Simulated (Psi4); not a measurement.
# ZnF2 (SMILES [F][Zn][F]): B3LYP/6-31G(d) (Cartesian functions)

What is the vertical electron affinity of ZnF2 at B3LYP/6-31G* (Cartesian functions)? 

The results are computed with Psi4 1.11.

1 further run of the same task is left out (set aside as unsound or not needed).

## (1) The molecule

ZnF2 has 3 atoms, charge 0, and is taken as a singlet. As SMILES, `[F][Zn][F]`. Geometry: a GFN1-xTB relaxation, a rough one for these elements and not checked as a minimum.

Bond lengths: Zn1–F2 1.658 Å, Zn1–F3 1.656 Å. Angles: F2–Zn1–F3 178.9°.

## (2) A single-point energy at B3LYP/6-31G(d) (Cartesian functions)

f2zn.json reads:

```json
{
 "schema_name": "qcschema_input",
 "schema_version": 1,
 "molecule": {
  "schema_name": "qcschema_molecule",
  "schema_version": 2,
  "symbols": ["Zn", "F", "F"],
  "geometry": [-0.01744217, -0.01001555, -0.00109604, -0.02322473, -0.03458199, 3.13127619, 0.04066691, 0.04457864, -3.13018015],
  "molecular_charge": 0,
  "molecular_multiplicity": 1,
  "fix_symmetry": "c1"
 },
 "driver": "energy",
 "model": {
  "method": "b3lyp",
  "basis": "6-31G*"
 },
 "keywords": {
  "puream": false,
  "e_convergence": 1e-09,
  "d_convergence": 1e-08,
  "scf_type": "pk",
  "dft_radial_points": 99,
  "dft_spherical_points": 590,
  "scf_properties": ["MAYER_INDICES", "LOWDIN_CHARGES", "QUADRUPOLE"]
 }
}
```

The run is started by

```sh
$ psi4 --qcschema f2zn.json -n 1 --memory 1600MB
```

stdout:

```text
[...]
                   'protocols': {'error_correction': {'default_policy': True, 'policies': None},
                                 'native_files': 'none',
[...]
  Running in c1 symmetry.
[...]
  Nuclear repulsion =  185.387666613427797
[...]
  Multiplicity = 1
[...]
  Nalpha       = 24
  Nbeta        = 24
[...]
    Number of basis functions: 69
[...]
   @RKS iter   1: -1976.76199324539652   -9.18006e-01   4.66305e-02 DIIS/ADIIS
[...]
   @RKS iter  12: -1978.85288951583266   -2.27374e-12   4.20325e-09 DIIS
[...]
    Orbital Energies [Eh]
    ---------------------
    Doubly Occupied:
       1A   -347.295221     2A    -42.265201     3A    -37.249033
       4A    -37.249032     5A    -37.248414     6A    -24.646931
       7A    -24.646745     8A     -4.845504     9A     -3.236590
      10A     -3.236014    11A     -3.236012    12A     -1.124203
      13A     -1.110509    14A     -0.536858    15A     -0.513900
      16A     -0.513889    17A     -0.491734    18A     -0.491734
      19A     -0.401760    20A     -0.381787    21A     -0.381719
      22A     -0.377047    23A     -0.340931    24A     -0.340926
[...]
  @RKS Final Energy: -1978.85288951583266
   => Energetics <=
    Nuclear Repulsion Energy =            185.3876666134277968
    One-Electron Energy =               -3131.6536431877293580
    Two-Electron Energy =                1041.7390424751629325
    DFT Exchange-Correlation Energy =     -74.3259554166941001
    Empirical Dispersion Energy =           0.0000000000000000
    VV10 Nonlocal Energy =                  0.0000000000000000
    Total Energy =                      -1978.8528895158326577
[...]
 Multipole Moments:
 ------------------------------------------------------------------------------------
     Multipole            Electronic (a.u.)      Nuclear  (a.u.)        Total (a.u.)
 ------------------------------------------------------------------------------------
 L = 1.  Multiply by 2.5417464519 to convert [e a0] to [Debye]
 Dipole X            :          0.0295064           -0.0032023            0.0263041
 Dipole Y            :         -0.0022624            0.0001745           -0.0020879
 Dipole Z            :         -0.0000000            0.0000000           -0.0000000
 Magnitude           :                                                    0.0263868
 L = 2.  Multiply by 1.3450342976 to convert [e a0^2] to [Debye ang]
 Quadrupole XX       :        -15.2217509            0.0507020          -15.1710489
 Quadrupole XY       :         -2.8045733            2.6713982           -0.1331751
[...]
```

The result, in JSON:

```text
{
 "driver": "energy",
 "model": {
  "method": "b3lyp",
  "basis": "6-31G*"
 },
 "success": true,
 "return_result": -1978.8528895158327,
 "properties": {
  "calcinfo_nbasis": 69,
  "calcinfo_nmo": 69,
  "calcinfo_nalpha": 24,
  "calcinfo_nbeta": 24,
  "calcinfo_natom": 3,
  "nuclear_repulsion_energy": 185.3876666134278,
  "return_energy": -1978.8528895158327,
  "scf_one_electron_energy": -3131.6536431877294,
  "scf_two_electron_energy": 1041.739042475163,
  "scf_xc_energy": -74.3259554166941,
  "scf_dipole_moment": [0.026304055340880997, -0.0020878992252492123, -1.7404832824575795e-14],
  "scf_total_energy": -1978.8528895158327,
  "scf_iterations": 12
 }
}
```

Wall time 6 s (1 thread of Intel Xeon 6975P-C (Granite Rapids), shared host); peak memory 0.54 GiB.

## (3) The doublet anion: energy and gradient at UB3LYP/6-31G(d) (Cartesian functions)

run.py reads:

```python
import psi4

psi4.set_memory(1600000000)
psi4.set_num_threads(1)
psi4.core.set_output_file('output.dat', False)

m = psi4.geometry("""
-1 2
Zn    -0.009230    -0.005300    -0.000580
F     -0.012290    -0.018300     1.657000
F      0.021520     0.023590    -1.656420
symmetry c1
""")

options = {'reference': 'uks', 'puream': False, 'e_convergence': 1e-09, 'd_convergence': 1e-08, 'scf_type': 'pk', 'dft_radial_points': 99, 'dft_spherical_points': 590, 'maxiter': 200}
psi4.set_options(options)

energy_value, wavefunction = psi4.gradient('b3lyp/6-31G*', return_wfn=True)
psi4.oeprop(wavefunction, 'DIPOLE', 'MULLIKEN_CHARGES', 'WIBERG_LOWDIN_INDICES')
print('gradient / Eh bohr^-1')
print(energy_value.np.round(6))
print(f'energy = {wavefunction.energy():.10f} Eh')
for k, v in sorted(psi4.core.scalar_variables().items()):
    print(f'{k:45s} {v:18.10f}')
```

The run is started by

```sh
$ python run.py
```

output.dat, shortened:

```text
[...]
  Running in c1 symmetry.
[...]
  Nuclear repulsion =  185.387666656451188
[...]
  Multiplicity = 2
[...]
  Nalpha       = 25
  Nbeta        = 24
[...]
    Number of basis functions: 69
[...]
   @UKS iter   1: -1976.44139759799259   -5.97410e-01   4.81073e-02 DIIS/ADIIS
[...]
   @UKS iter  14: -1978.82302576393613   -8.36735e-11   8.68580e-09 DIIS
[...]
   @S^2 Observed:                7.508747779E-01
[...]
  @UKS Final Energy: -1978.82302576393613
   => Energetics <=
    Nuclear Repulsion Energy =            185.3876666564511879
    One-Electron Energy =               -3144.1070323062267562
    Two-Electron Energy =                1054.4104960967845273
    DFT Exchange-Correlation Energy =     -74.5141562109450888
    Empirical Dispersion Energy =           0.0000000000000000
    VV10 Nonlocal Energy =                  0.0000000000000000
    Total Energy =                      -1978.8230257639361298
[...]
  -Total Gradient:
     Atom            X                  Y                   Z
    ------   -----------------  -----------------  -----------------
       1       -0.003127241638    -0.000896752230     0.000000000000
       2        0.000480177671    -0.070893116467    -0.000000000000
       3        0.002651260880     0.071789817527    -0.000000000000
[...]
 Multipole Moments:
 ------------------------------------------------------------------------------------
     Multipole            Electronic (a.u.)      Nuclear  (a.u.)        Total (a.u.)
 ------------------------------------------------------------------------------------
 L = 1.  Multiply by 2.5417464519 to convert [e a0] to [Debye]
 Dipole X            :         -0.0725133           -0.0032023           -0.0757156
 Dipole Y            :         -0.0003840            0.0001745           -0.0002094
 Dipole Z            :          0.0000000           -0.0000000            0.0000000
 Magnitude           :                                                    0.0757159
[...]
  Mulliken Charges: (a.u.)
   Center  Symbol    Alpha    Beta     Spin     Total
       1    ZN    15.45740 14.52887  0.92853  0.01372
       2     F     4.77138  4.73560  0.03579 -0.50698
       3     F     4.77121  4.73553  0.03569 -0.50674
   Total alpha = 25.00000, Total beta = 24.00000, Total charge = -1.00000
  Wiberg Bond Indices using Orthogonal Lowdin Orbitals:
  Total Bond Index:
  Irrep: 1 Size: 3 x 3
[...]
```

The script printed:

```text
Memory set to   1.490 GiB by Python driver.
  Threads set to 1 by Python driver.
gradient / Eh bohr^-1
[[-0.003127 -0.000897  0.      ]
 [ 0.00048  -0.070893 -0.      ]
 [ 0.002651  0.07179  -0.      ]]
energy = -1978.8230257639 Eh
CURRENT ENERGY                                  -1978.8230257639
CURRENT REFERENCE ENERGY                        -1978.8230257639
DD SOLVATION ENERGY                                 0.0000000000
DFT FUNCTIONAL TOTAL ENERGY                     -1978.8230257639
DFT TOTAL ENERGY                                -1978.8230257639
DFT VV10 ENERGY                                     0.0000000000
DFT XC ENERGY                                     -74.5141562109
GRID ELECTRONS ALPHA                               24.9999997186
GRID ELECTRONS BETA                                23.9999997139
GRID ELECTRONS TOTAL                               48.9999994325
NUCLEAR REPULSION ENERGY                          185.3876666565
ONE-ELECTRON ENERGY                             -3144.1070323062
PCM POLARIZATION ENERGY                             0.0000000000
PE ENERGY                                           0.0000000000
SCF ITERATION ENERGY                            -1978.8230257639
SCF ITERATIONS                                     14.0000000000
SCF TOTAL ENERGY                                -1978.8230257639
TWO-ELECTRON ENERGY                              1054.4104960968
XC GRID RADIAL POINTS                              99.0000000000
XC GRID SPHERICAL POINTS                          590.0000000000
XC GRID TOTAL POINTS                           168502.0000000000
```

Run time: 12 s. Hardware: 1 thread of Intel Xeon 6975P-C (Granite Rapids), shared host; peak memory 0.54 GiB.

## (4) Outcome

At B3LYP/6-31G* (Cartesian functions):

| quantity | value |
| --- | --- |
| singlet ZnF2: total energy | -1978.85289 Eh |
| singlet ZnF2: dipole moment | 0.07 D |
| singlet ZnF2: HOMO energy | -9.28 eV |
| singlet ZnF2: LUMO energy | -1.32 eV |
| singlet ZnF2: HOMO–LUMO gap | 7.96 eV |
| doublet anion: total energy | -1978.82303 Eh |
| doublet anion: HOMO energy (highest over α and β) | 2.87 eV |
| doublet anion: LUMO energy (lowest over α and β) | 4.41 eV |
| doublet anion: ⟨S²⟩ | 0.751 |
| doublet anion: largest force on an atom | 3.694 eV/Å |
| vertical electron affinity (to the doublet anion) | -0.813 eV |

In words: The anion lies 0.81 eV (18.7 kcal/mol) above the neutral: the electron isn't bound at this level, and such a value depends on the basis. Without diffuse functions anions come out too high. Mulliken charges (doublet anion) run from -0.51 on F2 to +0.01 on Zn1. The HOMO (doublet anion) lies at positive energy, 2.87 eV; only total energies tell whether the electron is bound.
